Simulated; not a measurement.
# GaP: the cost of one run

Computed with an electronic-structure code (DFT PBE, scalar-relativistic, plane waves, PAW, unless a step's input says otherwise).

20 further runs of the same task are left out: 20 set aside as unsound or not needed.

### 1 The starting structure

The structure is hexagonal, space group P6_3mc (No. 186). Conventional cell: a = 3.881 Å, b = 3.881 Å, c = 6.394 Å, α = 90.00°, β = 90.00°, γ = 120.00°. Ga (site symmetry 3m) is surrounded by 4 P at 2.38 to 2.39 Å. P (site symmetry 3m) is surrounded by 4 Ga at 2.38 to 2.39 Å.

Structure file:

```
CELL_PARAMETERS angstrom
3.88149 0.00000 0.00000
-1.94075 3.36147 0.00000
0.00000 0.00000 6.39427
ATOMIC_POSITIONS crystal
Ga 0.66667 0.33333 0.49995
Ga 0.33333 0.66667 0.99995
P 0.66667 0.33333 0.87405
P 0.33333 0.66667 0.37405
```

It goes back to an entry of the Materials Project, which need not be the stable form.

This cell was relaxed beforehand with the same method: volume 20.86 Å³/atom, gap on the mesh 1.29 eV.

### 2 The scan

The energy is mapped over the lattice constants a and c of the conventional cell.

The axes are (1) lattice constant a (and b): 7 values from 3.765 to 3.998 Å; (2) lattice constant c: 7 values from 5.627 to 7.162 Å.

Nothing else is relaxed (fractional coordinates fixed). Energies count from the relaxed crystal. Points are written as (first, second).

### 3 Point (3.920 Å, 5.627 Å)

Input file input.yaml:

```yaml
crystal:
  lattice:
    - [3.9203, 0.0, 0.0]
    - [-1.96015, 3.3950793905, 0.0]
    - [0.0, 0.0, 5.627]
  atoms:
    - { symbol: Ga, position: [0.6666666667, 0.3333333333, 0.4999502684] }
    - { symbol: Ga, position: [0.3333333333, 0.6666666667, 0.9999502684] }
    - { symbol: P, position: [0.6666666667, 0.3333333333, 0.8740497316] }
    - { symbol: P, position: [0.3333333333, 0.6666666667, 0.3740497316] }
basis:
  ecutwfc: 420
kpoints:
  mp_grid: { grid: [9, 9, 4] }
hamiltonian:
  xc: pbe
  pseudopotentials: { kind: paw, paw: { folder: soft_1 } }
scf:
  occupations: { method: gaussian, width: 0.05 }
output:
  forces: true
  stress: true
  eigenvalues: true
```

Command:

```console
$ dft run input.yaml --threads 1 --pin off --max-ram 2048MiB --backend cpu --events-out ev --progress --plain --runs-dir out
```

**Question.** How long does this run take on 1 thread of Arm Neoverse N1, shared host, and how much memory does it need?

About 13 s, with a peak of 0.35 GiB.
